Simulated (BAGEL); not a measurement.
# A workflow on C2H2AlBr (SMILES C#[C][AlH][Br])

Aim: the excited states (CIS/pcseg-0), then the vertical excitations (CIS/pcseg-1), then the vertical excitations (CIS/aug-pcseg-1), then the excited states (CIS/pcseg-2) of C2H2AlBr. 

Program for the calculation: BAGEL 1.2.2.

**1. The structure to begin with**

C2H2AlBr has 6 atoms, charge 0, and is taken as a singlet. SMILES: `C#[C][AlH][Br]`. The shape comes from GFN2-xTB, which is rough for such elements, and wasn't checked as a minimum.

Bond lengths: C1–C2 1.212 Å, C2–Al3 1.934 Å, Al3–Br4 2.251 Å, C1–H5 1.055 Å, Al3–H6 1.529 Å. Angles: C1–C2–Al3 179.3°, C2–Al3–Br4 123.7°, C2–C1–H5 179.3°, C2–Al3–H6 121.5°, Br4–Al3–H6 114.8°.

**2. The vertical excitations at CIS/pcseg-0 (density fitting with tzvpp-jkfit, property excitation energy) (run 1)**

The input, input.json:

```json
{ "bagel" : [

{
  "title" : "molecule",
  "basis" : "pcseg-0.json",
  "df_basis" : "tzvpp-jkfit",
  "angstrom" : true,
  "geometry" : [
    { "atom" : "C", "xyz" : [       0.234180,       1.028620,      -1.631380 ] },
    { "atom" : "C", "xyz" : [       0.126990,       0.431460,      -0.581690 ] },
    { "atom" : "Al", "xyz" : [      -0.054750,      -0.537750,       1.082510 ] },
    { "atom" : "Br", "xyz" : [      -1.278280,      -2.413340,       1.308230 ] },
    { "atom" : "H", "xyz" : [       0.332370,       1.558160,      -2.538900 ] },
    { "atom" : "H", "xyz" : [       0.639480,      -0.067170,       2.361230 ] }
  ]
},

{
  "title" : "hf"
},

{
  "title" : "cis",
  "nstate" : 4
}

]}
```

The basis set pcseg-0 is read from a file made from the Basis Set Exchange's data (not shown).

Started as:

```
BAGEL_NUM_THREADS=1 BAGEL input.json > input.out
```

Standard output:

```text
* using 1 threads per process

  ===============================================================
  ===============================================================

  *** Geometry ***

[... 30 lines left out ...]
    * SCF iteration converged.
[... 1 line left out ...]
    * Permanent dipole moment:
[... 12 lines left out ...]
    * CIS converged

    * Permanent dipole moment: Transition 0 -> 0
           (    0.020931,    -0.013978,    -0.005859) a.u.

    * Permanent dipole moment: Transition 0 -> 1
           (   -0.039880,    -0.130662,     0.176137) a.u.

    * Permanent dipole moment: Transition 0 -> 2
           (   -0.005036,     0.002779,     0.001097) a.u.

    * Permanent dipole moment: Transition 0 -> 3
           (    0.113295,    -0.078124,    -0.033749) a.u.

    * METHOD: CIS                                  0.71

  ===============================================================
```

Wall time 2.5 s (1 thread of Arm Neoverse V2, shared host); peak memory 0.12 GiB.

The roots found:

```csv
excited state,energy (eV),strength
1,5.507,0.0002
2,6.068,0.0148
3,6.358,0.0000
4,6.805,0.0067
```

**3. The vertical excitations at CIS/pcseg-1 (density fitting with tzvpp-jkfit, property excitation energy) (run 2)**

The input, input.json:

```json
{ "bagel": [

{
  "title": "molecule",
  "basis": "pcseg-1.json",
  "df_basis": "tzvpp-jkfit",
  "angstrom": true,
  "geometry": [
    { "atom": "C", "xyz": [       0.234180,       1.028620,      -1.631380 ] },
    { "atom": "C", "xyz": [       0.126990,       0.431460,      -0.581690 ] },
    { "atom": "Al", "xyz": [      -0.054750,      -0.537750,       1.082510 ] },
    { "atom": "Br", "xyz": [      -1.278280,      -2.413340,       1.308230 ] },
    { "atom": "H", "xyz": [       0.332370,       1.558160,      -2.538900 ] },
    { "atom": "H", "xyz": [       0.639480,      -0.067170,       2.361230 ] }
  ]
},

{ "title": "hf" },

{ "title": "cis", "nstate": 4 }

]}
```

The basis set pcseg-1 is read from a file made from the Basis Set Exchange's data (not shown).

Started as:

```
BAGEL_NUM_THREADS=1 BAGEL input.json > input.out
```

Standard output:

```text
* using 1 threads per process

  ===============================================================
  ===============================================================

  *** Geometry ***

[... 30 lines left out ...]
    * SCF iteration converged.
[... 1 line left out ...]
    * Permanent dipole moment:
[... 12 lines left out ...]
    * CIS converged

    * Permanent dipole moment: Transition 0 -> 0
           (   -0.013144,     0.008581,     0.003574) a.u.

    * Permanent dipole moment: Transition 0 -> 1
           (    0.033390,     0.111256,    -0.152215) a.u.

    * Permanent dipole moment: Transition 0 -> 2
           (    0.006453,    -0.005095,    -0.002227) a.u.

    * Permanent dipole moment: Transition 0 -> 3
           (    0.102896,    -0.070785,    -0.030650) a.u.

    * METHOD: CIS                                  1.19

  ===============================================================
```

It took 3.9 s on 1 thread of Arm Neoverse V2, shared host; peak memory 0.16 GiB.

The roots found:

```csv
excited state,energy (eV),strength
1,5.363,0.0001
2,5.882,0.0106
3,6.155,0.0000
4,6.969,0.0056
```

**4. The vertical excitations at CIS/aug-pcseg-1 (density fitting with tzvpp-jkfit, property excitation energy) (run 3)**

input.json: that of step 3 with these lines changed.

```diff
@@ -4,3 +4,3 @@
   "title": "molecule",
-  "basis": "pcseg-1.json",
+  "basis": "aug-pcseg-1.json",
   "df_basis": "tzvpp-jkfit",
```

The basis set aug-pcseg-1 is read from a file made from the Basis Set Exchange's data (not shown).

Started as:

```
BAGEL_NUM_THREADS=1 BAGEL input.json > input.out
```

Standard output:

```text
* using 1 threads per process

  ===============================================================
  ===============================================================

  *** Geometry ***

[... 30 lines left out ...]
    * SCF iteration converged.
[... 1 line left out ...]
    * Permanent dipole moment:
[... 12 lines left out ...]
    * CIS converged

    * Permanent dipole moment: Transition 0 -> 0
           (   -0.010498,     0.006633,     0.002746) a.u.

    * Permanent dipole moment: Transition 0 -> 1
           (    0.031731,     0.111351,    -0.158177) a.u.

    * Permanent dipole moment: Transition 0 -> 2
           (    0.002386,    -0.002156,    -0.000972) a.u.

    * Permanent dipole moment: Transition 0 -> 3
           (   -0.115559,     0.079522,     0.034310) a.u.

    * METHOD: CIS                                  2.69

  ===============================================================
```

Run time: 7.2 s. Hardware: 1 thread of Arm Neoverse V2, shared host; peak memory 0.24 GiB.

The roots found:

```csv
excited state,energy (eV),strength
1,5.337,0.0000
2,5.846,0.0110
3,6.120,0.0000
4,6.902,0.0070
```

**5. The excited states at CIS/pcseg-2 (density fitting with tzvpp-jkfit, property excitation energy) (run 4)**

The input, input.json:

```json
{ "bagel": [

{
  "title": "molecule",
  "basis": "pcseg-2.json",
  "df_basis": "tzvpp-jkfit",
  "angstrom": true,
  "geometry": [
    { "atom": "C", "xyz": [    0.234180,    1.028620,   -1.631380 ] },
    { "atom": "C", "xyz": [    0.126990,    0.431460,   -0.581690 ] },
    { "atom": "Al", "xyz": [   -0.054750,   -0.537750,    1.082510 ] },
    { "atom": "Br", "xyz": [   -1.278280,   -2.413340,    1.308230 ] },
    { "atom": "H", "xyz": [    0.332370,    1.558160,   -2.538900 ] },
    { "atom": "H", "xyz": [    0.639480,   -0.067170,    2.361230 ] }
  ]
},
{ "title": "hf" },
{ "title": "cis", "nstate": 4 }

]}
```

The basis set pcseg-2 is read from a file made from the Basis Set Exchange's data (not shown).

Started as:

```
BAGEL_NUM_THREADS=1 BAGEL input.json > input.out
```

Standard output:

```text
* using 1 threads per process

  ===============================================================
  ===============================================================

  *** Geometry ***

[... 30 lines left out ...]
    * SCF iteration converged.
[... 1 line left out ...]
    * Permanent dipole moment:
[... 12 lines left out ...]
    * CIS converged

    * Permanent dipole moment: Transition 0 -> 0
           (   -0.011065,     0.007121,     0.002956) a.u.

    * Permanent dipole moment: Transition 0 -> 1
           (    0.031689,     0.110154,    -0.155579) a.u.

    * Permanent dipole moment: Transition 0 -> 2
           (   -0.005241,     0.004241,     0.001865) a.u.

    * Permanent dipole moment: Transition 0 -> 3
           (   -0.109943,     0.075650,     0.032737) a.u.

    * METHOD: CIS                                  3.58

  ===============================================================
```

Wall time 9.3 s (1 thread of Arm Neoverse V2, shared host); peak memory 0.33 GiB.

The roots found:

```csv
excited state,energy (eV),strength
1,5.328,0.0001
2,5.829,0.0107
3,6.097,0.0000
4,6.942,0.0064
```

**6. Overview of the runs**

```csv
run,level,energy (Eh),lowest excitation energy (eV),wall time
1,"CIS/pcseg-0 (density fitting with tzvpp-jkfit, property excitation energy)",-2887.576770,5.51,2.5 s
2,"CIS/pcseg-1 (density fitting with tzvpp-jkfit, property excitation energy)",-2890.882158,5.36,3.9 s
3,"CIS/aug-pcseg-1 (density fitting with tzvpp-jkfit, property excitation energy)",-2890.889726,5.34,7.2 s
4,"CIS/pcseg-2 (density fitting with tzvpp-jkfit, property excitation energy)",-2891.303973,5.33,9.3 s
```

Convergence of the lowest excitation energy with the basis set, against the last and best point:

```csv
basis set,from the best (eV),wall time
pcseg-0,+0.1789,2.5 s
pcseg-1,+0.0351,3.9 s
aug-pcseg-1,+0.0092,7.2 s
pcseg-2,+0.0000,9.3 s
```

Convergence of the total energy with the basis set, against the last and best point:

```csv
basis set,from the best (mEh),wall time
pcseg-0,+3727.204,2.5 s
pcseg-1,+421.816,3.9 s
aug-pcseg-1,+414.247,7.2 s
pcseg-2,+0.000,9.3 s
```

**7. Summary of results**

| quantity | value |
| --- | --- |
| run 4, CIS/pcseg-2: ground-state or mean-field energy | -2891.30397 Eh |
| run 4, CIS/pcseg-2: lowest excitation energy | 5.33 eV |

In words: For the lowest excitation energy to stay within 0.1 eV of the best point, pcseg-1 is the least that serves (3.9 s against 9.3 s). All runs together took 23 s, the longest 9.3 s.
